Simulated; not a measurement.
# AlBSb2 (ordered alloy on zincblende lattice): optics runs under varied settings

Aim: run 2 optics inputs for AlBSb2 (ordered alloy on zincblende lattice) as typed, and read from each log whether it ends well.

Program: an electronic-structure code. Level of theory: plane waves, PAW; the settings change from run to run, as each input shows. These are calculated values, not measurements.

2 further runs of the same task are left out: 2 that didn't finish. Runs told in other sessions of the task aren't counted.

**1. Starting point**

Symmetry: R3m, No. 160, trigonal system. Conventional cell: a = 4.030 Å, b = 4.030 Å, c = 20.267 Å, α = 90.00°, β = 90.00°, γ = 120.00°. B (site symmetry 3m) has 4 Sb at 2.29 to 2.43 Å in its first shell of neighbours. Around Al (site symmetry 3m) lie 4 Sb at 2.57 to 2.67 Å. Sb (site symmetry 3m) is surrounded by 3 B at 2.43 Å and 1 Al at 2.67 Å. Sb (site symmetry 3m) has 1 B at 2.29 Å and 3 Al at 2.57 Å in its first shell of neighbours.

Coordinates:

```xyz
4
Lattice="2.0150 1.1634 6.7556 -2.0150 1.1634 6.7556 0.0000 -2.3268 6.7556" Properties=species:S:1:pos:R:3 pbc="T T T"
B     2.0150    1.1634    6.7277
Al    0.0000    0.0000   10.1100
Sb    0.0000    0.0000    7.4355
Sb    0.0000    0.0000   17.9491
```

Cell and atoms come from an earlier r2SCAN relaxation. No run includes spin-orbit coupling, which matters for Sb.

For scale, an earlier run with the standard settings (PBE, 6×6×6, gaussian width 0.1 eV, scissors 0 eV) gave tallest peak of ε₂: 29.2 at 3.70 eV.

**2. Try 1**

Input file input.yaml:

```yaml
crystal:
  lattice:
    - [2.0150297982, 1.1633779965, 6.7555684055]
    - [-2.0150297982, 1.1633779965, 6.7555684055]
    - [0.0, -2.3267559929, 6.7555684055]
  atoms:
    - { symbol: B, position: [0.9986268321, -0.0013731679, -0.0013731679] }
    - { symbol: Al, position: [0.4988472627, 0.4988472627, 0.4988472627] }
    - { symbol: Sb, position: [0.3668812454, 0.3668812454, 0.3668812454] }
    - { symbol: Sb, position: [0.8856446597, 0.8856446597, 0.8856446597] }
kpoints:
  mp_grid: { grid: [6, 6, 6] }
hamiltonian:
  xc: pbe
scf:
  occupations: { method: fermi_dirac, width: 0.02 }
output:
  optics:
    e_range: [0, 20]
    de: 0.1
    sigma: 0.4
    scissors: 0
    scheme: gaussian
    drude_damping: 0.05
    bands: { spectra_wanted_up_to: 20 }
    kdotp_interpolation: "off"
```

Started as:

```console
dft run input.yaml --threads 4 --pin off --max-ram 3686MiB --backend cpu --events-out ev --progress --plain --runs-dir out
```

Standard output:

```text
Warning: RAYON_NUM_THREADS=4 ignored (pool sized by the plan → 4); use --threads N
basis.fft_grid_basis auto: the FFT boxes are laid along the combinations [[1, 0, -1], [0, 1, -1], [0, 0, 1]] of the cell's own vectors, 4.030, 4.030 and 7.145 Å long. The dense box has 27×27×48 points. Along the cell's own vectors, as sized, it would have 48×48×48, 3.16 times as many. Of the 6 symmetry operations that the crystal satisfies within crystal.symmetry.tolerance (time reversal apart; of a slab, those that keep its plane) the dense box along the cell's own vectors carries 6, and the one as laid loses 4 of those. basis.fft_grid_basis: typed keeps the cell's own vectors: state it where this run's energies or levels are differenced outside the engine with another run's, or held beside a run that keeps those vectors.
Engine: dft, aarch64-unknown-linux-gnu
Pseudopotentials: kind: paw
Pseudopotential: B, paw, valence charge 3, recommended cutoff 420 eV (normal), B.paw
Pseudopotential: Al, paw, valence charge 3, recommended cutoff 420 eV (normal), Al.paw
Pseudopotential: Sb, paw, valence charge 15, recommended cutoff 420 eV (normal), Sb.paw
Functional definition: PBE
  parameter kappa = 0.804
  parameter beta = 0.06672455060314922
  exchange = pbe_x(kappa = kappa, mu = beta*pi^2/3)
  correlation = pbe_c(beta = beta)
Crystal: 4 atoms, lattice volume = 95.020 Å³
Basis set: ecut = 420 eV, 1865 PW (Γ), FFT grids on a1−a3, a2−a3, a3
Bands: 22, of which v1, the nominal top of the filled ones, is band 18 counted from 1 (17 counted from 0)
Symmetry: 6 space group operations
Space group: R3m (ITA 160), of the structure as read, at distance tolerance 4.6e-5 Å
k-points: 32 of 216 (time reversal used)
Non-local potential: B, projectors of the file, l = 0: 2, l = 1: 2, l = 2: 1
Non-local potential: Al, projectors of the file, l = 0: 2, l = 1: 2, l = 2: 1
Non-local potential: Sb, projectors of the file, l = 0: 2, l = 1: 2, l = 2: 2, l = 3: 2
PAW form: soft (Blöchl's): semilocal exchange-correlation on the pseudo side does not see the compensation charge
PAW one-centre angular grid: B, 110 points (default); XC on 64 Gauss nodes
PAW one-centre angular grid: Al, 110 points (default); XC on 64 Gauss nodes
PAW one-centre angular grid: Sb, 590 points (default); XC on 64 Gauss nodes
Initial density: superposition of atomic densities (neutral atoms: chi_scale 0, normalization atom), corrected by the library's trained network
Initial wavefunctions: pseudopotential atomic-orbital guess
Functional: x = pbe(κ = 0.804, μ = 0.2195149727645171), c = pbe(β = 0.06672455060314922)
SCF iter   1: F=—  HF=-13661.161667 eV  |F-HF|=—  |Δ(HF+E_count)|=         —  Δρ=2.22e-3  dr2=7.00e-3  ethr=1.77e-3  ⟨swp⟩=6.6  Hψ=3660  notcnv=0
preconditioner: auto → Resta (q_TF=auto, 2.321 Å⁻¹)  ε∞=4.9  [insulator: Δε(μ)=0.098 eV  Ē_g=7.747 eV  σ=0.020 eV  W_gap=0.67  n_scr=22 (ndim 8)  ℏωp=15.2 eV  f_vac=0.008  D(μ)=0.39/eV (n_scr^D=0)  ε∞_Penn≈4.9]
SCF iter   2: F=—  HF=-13661.159892 eV  |F-HF|=—  |Δ(HF+E_count)|=   1.77e-3  Δρ=8.49e-4  dr2=8.78e-4  ethr=1.94e-5  ⟨swp⟩=2.0  Hψ=1664  notcnv=0
SCF iter   3: F=—  HF=-13661.159959 eV  |F-HF|=—  |Δ(HF+E_count)|=   6.67e-5  Δρ=4.33e-4  dr2=2.74e-4  ethr=2.44e-6  ⟨swp⟩=2.1  Hψ=1258  notcnv=0
SCF iter   4: F=—  HF=-13661.160100 eV  |F-HF|=—  |Δ(HF+E_count)|=   1.41e-4  Δρ=1.23e-4  dr2=2.94e-5  ethr=7.62e-7  ⟨swp⟩=2.0  Hψ=950  notcnv=0
SCF iter   5: F=—  HF=-13661.160134 eV  |F-HF|=—  |Δ(HF+E_count)|=   3.42e-5  Δρ=3.56e-5  dr2=2.07e-6  ethr=8.16e-8  ⟨swp⟩=2.0  Hψ=960  notcnv=0
SCF iter   6: F=—  HF=-13661.160137 eV  |F-HF|=—  |Δ(HF+E_count)|=   2.47e-6  Δρ=9.01e-6  dr2=9.86e-8  ethr=5.74e-9  ⟨swp⟩=2.0  Hψ=975  notcnv=0
SCF iter   7: F=—  HF=-13661.160137 eV  |F-HF|=—  |Δ(HF+E_count)|=   6.12e-8  Δρ=2.63e-6  dr2=6.59e-9  ethr=2.74e-10  ⟨swp⟩=2.0  Hψ=1123  notcnv=0
SCF iter   8: F=—  HF=-13661.160137 eV  |F-HF|=—  |Δ(HF+E_count)|=   6.87e-9  Δρ=6.54e-7  dr2=3.79e-10  ethr=1.83e-11  ⟨swp⟩=2.0  Hψ=1281  notcnv=0
SCF iter   9: F=—  HF=-13661.160137 eV  |F-HF|=—  |Δ(HF+E_count)|=  6.91e-10  Δρ=1.54e-7  dr2=3.05e-11  ethr=1.05e-12  ⟨swp⟩=2.0  Hψ=1243  notcnv=0
SCF iter  10: F=-13661.160137 eV  HF=-13661.160137 eV  |F-HF|=0.00e0  |Δ(HF+E_count)|=  4.91e-11  Δρ=4.58e-8  dr2=2.57e-12  ethr=1.00e-12  ⟨swp⟩=3.0  Hψ=1597  notcnv=0
SCF 1 converged in 10 iterations: F = -13661.160137 eV  dr2 = 2.57e-12
NSCF: frozen V_eff on 32 k-points
SCF converged after 10 iterations
Free energy (F): -13661.160137 eV
Harris-Foulkes:  -13661.160137 eV  (|F-HF|=0.00e0)
Internal energy: -13661.159571 eV  (E = F + TS)
E sigma→0 (E₀):  -13661.159854 eV
Entropy (-TS):   -0.000566 eV (-0.142 meV/atom)
Fermi energy:    8.260514 eV
--- Per-component energies (eV) ---
  E_band       = -372.543431
  E_kinetic    = 481.248719
  E_local      = -3672.474397  (includes V_loc(G=0)·N_el)
  E_nonlocal   = 750.874428
  E_hartree    = 1663.941547
  E_xc         = -346.422439
  E_vxc        = -256.739974  (∫ρ·V_xc dr)
  E_paw        = -9701.262978  (= ΣΔE_a)
  E_vpaw       = -1003.335300  (= ΣTr[D̂ρ^β])
  E_aug_tail   = -0.000007  (compensation charges beyond the density's cutoff)
  E_ewald      = -2837.064444
  E_smearing   = -0.000566  (= −TS)
  E_closure    = 0.000000  (closes the sum)
  Σ components = -13661.160137   (vs F -13661.160137, Δ=0.00e0)
--- Band table (eV; the first three rows and the last of 32) ---
  k-point 0: bands = ["-21.2174", "-21.2154", "-21.2154", "-21.1986", "-21.1986", "-20.5587", "-20.5415", "-20.5415", "-20.5101", "-20.5101", "-4.1500", "-2.1677", "1.1964", "6.4023", "6.4023", "7.6171", "8.0589", "8.2906", "8.2906", "10.0127", "10.5231", "10.5231"]
  k-point 1: bands = ["-21.2171", "-21.2143", "-21.2128", "-21.1995", "-21.1986", "-20.5572", "-20.5424", "-20.5409", "-20.5104", "-20.5080", "-3.8605", "-1.9525", "1.3908", "4.6914", "5.9909", "6.2435", "7.1020", "7.5909", "9.2769", "10.1106", "10.8308", "11.3328"]
  k-point 2: bands = ["-21.2182", "-21.2104", "-21.2081", "-21.2011", "-21.1979", "-20.5546", "-20.5440", "-20.5400", "-20.5107", "-20.5036", "-3.0439", "-1.5130", "1.4428", "3.4144", "3.9092", "5.3763", "5.8313", "6.7523", "9.2249", "10.2123", "11.0735", "11.9927"]
  k-point 31: bands = ["-21.2174", "-21.2154", "-21.2154", "-21.1986", "-21.1986", "-20.5587", "-20.5416", "-20.5416", "-20.5101", "-20.5101", "-3.8094", "-2.9612", "3.2649", "4.2896", "6.4992", "6.4992", "7.9304", "7.9304", "8.3597", "10.5825", "11.0450", "11.0450"]
```

Wall time 11 s (4 threads of Arm Neoverse V1, shared host); peak memory 0.53 GiB.

optics.tsv begins:

```
# drude_damping_ev = 5e-2
# drude_plasma_energy_squared_ev2(xx yy zz xy xz yz) = 0.069403 0.069403 0.422037 -0.000000 0.000000 0.000000
# drude_plasma_energy_ev(xx yy zz) = 0.263445 0.263445 0.649644
# f_sum_n_eff(xx yy zz) = 26.998182 26.998182 26.225875 of n_electrons = 36.000000
# n_bands = 67
# n_bands_set_by = photon_energy
# valid_up_to_ev = 28.412412
```

The dielectric function from optics.tsv (yy equals xx), one row in 7 (narrow peaks fall between the rows):

```
E (eV)  ε₂ xx  ε₂ zz  ε₁ xx   ε₁ zz
  0.10  14.57  16.88  27.22  -19.24
  0.80   3.68   0.06  14.46   15.10
  1.50   8.24   3.80  19.12   20.34
  2.20   9.05   7.54  19.54   17.73
  2.90  20.98  20.19  21.74   21.05
  3.60  32.64  24.26  -0.01    5.95
  4.30  16.11  22.03  -9.88   -3.19
  5.00   8.28  11.51  -7.09  -10.35
  5.70   6.54   5.18  -4.95   -6.37
  6.40   5.87   4.16  -4.69   -5.25
  7.10   3.71   2.74  -5.04   -3.69
  7.80   1.75   2.29  -3.90   -2.94
  8.50   1.41   1.64  -2.67   -2.51
  9.20   1.19   1.28  -2.01   -1.92
  9.90   1.05   1.05  -1.65   -1.50
 10.60   0.84   0.80  -1.35   -1.12
 11.30   0.64   0.76  -1.03   -0.87
 12.00   0.53   0.61  -0.79   -0.77
 12.70   0.48   0.51  -0.56   -0.58
 13.40   0.50   0.47  -0.45   -0.36
 14.10   0.35   0.39  -0.39   -0.32
 14.80   0.28   0.32  -0.21   -0.17
 15.50   0.21   0.24  -0.10   -0.09
 16.20   0.20   0.21   0.02    0.03
 16.90   0.16   0.16   0.11    0.15
 17.60   0.13   0.16   0.21    0.19
 18.30   0.14   0.12   0.28    0.29
 19.00   0.14   0.14   0.33    0.33
 19.70   0.12   0.10   0.37    0.38
```

Tallest peaks of ε₂ (mean of the periodic axes): 12.2 at 0.30 eV, 8.8 at 1.90 eV, 30.7 at 3.40 eV. The bands are partly filled, so the low end hangs on the mesh and the damping.

**3. Try 2**

Edit input.yaml of step 2 so:

```diff
@@ -13,3 +13,3 @@
 hamiltonian:
-  xc: pbe
+  xc: r2scan
 scf:
@@ -18,9 +18,8 @@
   optics:
-    e_range: [0, 20]
-    de: 0.1
-    sigma: 0.4
+    e_range: [0, 30]
+    de: 0.2
+    sigma: 0.05
     scissors: 0
     scheme: gaussian
-    drude_damping: 0.05
-    bands: { spectra_wanted_up_to: 20 }
-    kdotp_interpolation: "off"
+    drude_damping: 0.02
+    bands: scf
```

Started as:

```console
dft run input.yaml --threads 4 --pin off --max-ram 3686MiB --backend cpu --events-out ev --progress --plain --runs-dir out
```

Standard output:

```text
Warning: RAYON_NUM_THREADS=4 ignored (pool sized by the plan → 4); use --threads N
basis.fft_grid_basis auto: the FFT boxes are laid along the combinations [[1, 0, -1], [0, 1, -1], [0, 0, 1]] of the cell's own vectors, 4.030, 4.030 and 7.145 Å long. The dense box has 30×30×54 points. Along the cell's own vectors, as sized, it would have 54×54×54, 3.24 times as many. Of the 6 symmetry operations that the crystal satisfies within crystal.symmetry.tolerance (time reversal apart; of a slab, those that keep its plane) the dense box along the cell's own vectors carries 6, and the one as laid loses 4 of those. basis.fft_grid_basis: typed keeps the cell's own vectors: state it where this run's energies or levels are differenced outside the engine with another run's, or held beside a run that keeps those vectors.
Engine: dft, aarch64-unknown-linux-gnu
Pseudopotentials: kind: paw
Pseudopotential: B, paw, valence charge 3, recommended cutoff 500 eV (meta_gga), B.paw
Pseudopotential: Al, paw, valence charge 3, recommended cutoff 500 eV (meta_gga), Al.paw
Pseudopotential: Sb, paw, valence charge 15, recommended cutoff 500 eV (meta_gga), Sb.paw
Functional definition: r2SCAN
  parameter k0 = 0.174
  parameter k1 = 0.065
  parameter a1 = 4.9479
  exchange = r2scan_x(k0 = k0, k1 = k1, a1 = a1)
  correlation = r2scan_c
Crystal: 4 atoms, lattice volume = 95.020 Å³
Basis set: ecut = 500 eV, 2431 PW (Γ), FFT grids on a1−a3, a2−a3, a3, exchange–correlation on 120×120×216 points (64 copies of the dense FFT grid, shifted against one another)
Bands: 22, of which v1, the nominal top of the filled ones, is band 18 counted from 1 (17 counted from 0)
Symmetry: 6 space group operations
Space group: R3m (ITA 160), of the structure as read, at distance tolerance 4.6e-5 Å
k-points: 32 of 216 (time reversal used)
Non-local potential: B, projectors of the file, l = 0: 2, l = 1: 2, l = 2: 1
Non-local potential: Al, projectors of the file, l = 0: 2, l = 1: 2, l = 2: 1
Non-local potential: Sb, projectors of the file, l = 0: 2, l = 1: 2, l = 2: 2, l = 3: 2
PAW form: soft (Blöchl's): semilocal exchange-correlation on the pseudo side does not see the compensation charge
PAW frozen core: B, regenerated for the run's functional (the file was generated under x = pbe(κ = 0.804, μ = 0.2195149727645171), c = pbe(β = 0.06672455060314922))
PAW frozen core: Al, regenerated for the run's functional (the file was generated under x = pbe(κ = 0.804, μ = 0.2195149727645171), c = pbe(β = 0.06672455060314922))
PAW frozen core: Sb, regenerated for the run's functional (the file was generated under x = pbe(κ = 0.804, μ = 0.2195149727645171), c = pbe(β = 0.06672455060314922))
PAW one-centre angular grid: B, 302 points (default); XC on 160 Gauss nodes
PAW one-centre angular grid: Al, 302 points (default); XC on 160 Gauss nodes
PAW one-centre angular grid: Sb, 590 points (default); XC on 160 Gauss nodes
Initial density: superposition of atomic densities (neutral atoms: chi_scale 0, normalization atom), corrected by the library's trained network
Initial wavefunctions: pseudopotential atomic-orbital guess
Functional: x = r2scan, c = r2scan; τ floored in thin density (d = 2e-4 eV/Å³)
SCF iter   1: F=—  HF=-13694.208386 eV  |F-HF|=—  |Δ(HF+E_count)|=         —  Δρ=5.84e-3  dr2=3.60e-2  dr2_τ=5.19e-2  ethr=1.77e-3  ⟨swp⟩=6.9  Hψ=3713  notcnv=0
preconditioner: auto → Resta (q_TF=auto, 2.321 Å⁻¹)  ε∞=4.4  [insulator: Δε(μ)=0.187 eV  Ē_g=8.274 eV  σ=0.020 eV  W_gap=0.61  n_scr=22 (ndim 8)  ℏωp=15.2 eV  f_vac=0.008  D(μ)=0.30/eV (n_scr^D=0)  ε∞_Penn≈4.4]
SCF iter   2: F=—  HF=-13694.241489 eV  |F-HF|=—  |Δ(HF+E_count)|=   3.31e-2  Δρ=2.52e-3  dr2=5.11e-3  dr2_τ=1.50e-4  ethr=9.99e-5  ⟨swp⟩=2.8  Hψ=1378  notcnv=0
SCF iter   3: F=—  HF=-13694.241292 eV  |F-HF|=—  |Δ(HF+E_count)|=   1.97e-4  Δρ=8.98e-4  dr2=5.51e-4  dr2_τ=1.66e-5  ethr=1.42e-5  ⟨swp⟩=2.0  Hψ=989  notcnv=0
SCF iter   4: F=—  HF=-13694.241354 eV  |F-HF|=—  |Δ(HF+E_count)|=   6.18e-5  Δρ=1.71e-4  dr2=3.64e-5  dr2_τ=8.10e-7  ethr=1.53e-6  ⟨swp⟩=2.0  Hψ=927  notcnv=0
SCF iter   5: F=—  HF=-13694.241362 eV  |F-HF|=—  |Δ(HF+E_count)|=   8.05e-6  Δρ=4.54e-5  dr2=3.75e-6  dr2_τ=4.79e-8  ethr=1.01e-7  ⟨swp⟩=2.5  Hψ=1063  notcnv=0
SCF iter   6: F=—  HF=-13694.241368 eV  |F-HF|=—  |Δ(HF+E_count)|=   5.93e-6  Δρ=1.44e-5  dr2=2.71e-7  dr2_τ=3.84e-9  ethr=1.04e-8  ⟨swp⟩=2.2  Hψ=969  notcnv=0
SCF iter   7: F=—  HF=-13694.241368 eV  |F-HF|=—  |Δ(HF+E_count)|=   7.21e-8  Δρ=3.88e-6  dr2=1.80e-8  dr2_τ=5.27e-10  ethr=7.53e-10  ⟨swp⟩=2.0  Hψ=1121  notcnv=0
SCF iter   8: F=—  HF=-13694.241368 eV  |F-HF|=—  |Δ(HF+E_count)|=   2.19e-9  Δρ=1.21e-6  dr2=1.58e-9  dr2_τ=1.12e-10  ethr=5.00e-11  ⟨swp⟩=2.0  Hψ=1156  notcnv=0
SCF iter   9: F=—  HF=-13694.241368 eV  |F-HF|=—  |Δ(HF+E_count)|=  2.15e-10  Δρ=2.08e-7  dr2=4.51e-11  dr2_τ=3.00e-12  ethr=4.39e-12  ⟨swp⟩=2.0  Hψ=1281  notcnv=0
SCF iter  10: F=-13694.241368 eV  HF=-13694.241368 eV  |F-HF|=7.28e-12  |Δ(HF+E_count)|=  1.46e-11  Δρ=5.53e-8  dr2=2.83e-12  dr2_τ=3.65e-14  ethr=1.00e-12  ⟨swp⟩=3.0  Hψ=1663  notcnv=0
SCF 1 converged in 10 iterations: F = -13694.241368 eV  dr2 = 2.83e-12
Optics k sum: 0 of 32 k-points
[...]
SCF converged after 10 iterations
Free energy (F): -13694.241368 eV
Harris-Foulkes:  -13694.241368 eV  (|F-HF|=7.28e-12)
Internal energy: -13694.241056 eV  (E = F + TS)
E sigma→0 (E₀):  -13694.241212 eV
Entropy (-TS):   -0.000312 eV (-0.078 meV/atom)
Fermi energy:    8.196833 eV
--- Per-component energies (eV) ---
  E_band       = -395.102361
  E_kinetic    = 479.568977
  E_local      = -3673.632486  (includes V_loc(G=0)·N_el)
  E_nonlocal   = 751.397315
  E_hartree    = 1666.444489
  E_xc         = -320.287978
  E_vxc        = -273.785215  (∫ρ·V_xc dr)
  E_paw        = -9761.600450  (= ΣΔE_a)
  E_vpaw       = -1028.089577  (= ΣTr[D̂ρ^β])
  E_aug_tail   = -0.000003  (compensation charges beyond the density's cutoff)
  E_vtau       = 16.549612  (kinetic-family band-sum trace: ∫τ·v_τ [+ j·A + Jᵃ·Aᵃ] dr)
  E_ewald      = -2837.064444
  E_core_change = 0.933524  (= ΣΔE_core)
  E_smearing   = -0.000312  (= −TS)
  E_closure    = -0.000000  (closes the sum)
  Σ components = -13694.241368   (vs F -13694.241368, Δ=0.00e0)
--- Band table (eV; the first three rows and the last of 32) ---
  k-point 0: bands = ["-22.1165", "-22.1144", "-22.1144", "-22.0902", "-22.0902", "-21.3993", "-21.3803", "-21.3803", "-21.3422", "-21.3422", "-4.8140", "-2.6859", "0.7826", "6.2330", "6.2330", "7.5071", "8.1308", "8.1947", "8.1947", "10.1650", "10.6134", "10.6134"]
  k-point 1: bands = ["-22.1163", "-22.1130", "-22.1115", "-22.0911", "-22.0900", "-21.3975", "-21.3812", "-21.3794", "-21.3425", "-21.3399", "-4.5080", "-2.4544", "0.9789", "4.4526", "5.7994", "6.1167", "6.9753", "7.4585", "9.3816", "10.2390", "11.0494", "11.5428"]
  k-point 2: bands = ["-22.1176", "-22.1086", "-22.1063", "-22.0928", "-22.0891", "-21.3946", "-21.3829", "-21.3781", "-21.3429", "-21.3351", "-3.6430", "-1.9756", "0.9929", "3.1340", "3.6579", "5.1504", "5.6498", "6.5728", "9.3098", "10.3878", "11.3325", "12.2408"]
  k-point 31: bands = ["-22.1165", "-22.1144", "-22.1144", "-22.0901", "-22.0901", "-21.3992", "-21.3803", "-21.3803", "-21.3422", "-21.3422", "-4.4671", "-3.5198", "2.9497", "4.0837", "6.3413", "6.3413", "7.8107", "7.8107", "8.4232", "10.8341", "11.1683", "11.1683"]
```

Run time: 90 s. Hardware: 4 threads of Arm Neoverse V1, shared host; peak memory 1 GiB.

optics.tsv begins:

```
# eps2_relative_error = 0.0047
# drude_weight_relative_error = 0.2097
# drude_damping_ev = 2e-2
# drude_plasma_energy_squared_ev2(xx yy zz xy xz yz) = 0.046093 0.046093 0.009563 -0.000000 0.000000 -0.000000
# drude_plasma_energy_ev(xx yy zz) = 0.214692 0.214692 0.097791
# f_sum_n_eff(xx yy zz) = 11.237104 11.237104 12.297928 of n_electrons = 36.000000
# n_bands = 22
# valid_up_to_ev = 2.181375
```

The dielectric function from optics.tsv (yy equals xx) (narrow peaks fall between the rows), cut at 2.0 eV, above which the bands summed leave lines out:

```csv
E (eV),ε₂ xx,ε₂ zz,ε₁ xx,ε₁ zz
0.20,4.25,0.81,9.86,11.74
0.40,2.11,0.44,10.47,11.82
0.60,1.72,0.34,10.72,12.11
0.80,1.36,0.58,10.79,12.55
1.00,1.19,0.78,11.16,12.71
1.20,1.18,0.86,11.67,13.09
1.40,1.31,1.00,12.39,13.70
1.60,1.92,1.26,13.68,14.59
1.80,3.46,1.92,12.47,15.86
2.00,2.45,3.17,14.01,17.26
```

Tallest peaks of ε₂ in the range shown (mean of the periodic axes): 2.9 at 1.80 eV. At the low end of the range, 0.20 eV, ε₂ stands higher still (3.1). The bands are partly filled, so the low end hangs on the mesh and the damping.

**4. How the runs ended**

| try | settings | ended | result | time |
| --- | --- | --- | --- | --- |
| 1 | PBE, 6×6×6, gaussian width 0.4 eV, scissors 0 eV | converged | tallest peak of ε₂: 30.7 at 3.40 eV | 11 s |
| 2 | r2SCAN, 6×6×6, gaussian width 0.05 eV, scissors 0 eV | converged | tallest peak of ε₂: 2.9 at 1.80 eV, under the rise at the low end (3.1 at 0.20 eV) (complete to 2.0 eV) (the range starts at 0.2 eV, above the onset) (peaks narrower than the grid or mesh resolves) | 90 s |

**Reading.** 2 converged. These numbers test the settings; they aren't properties of the solid.
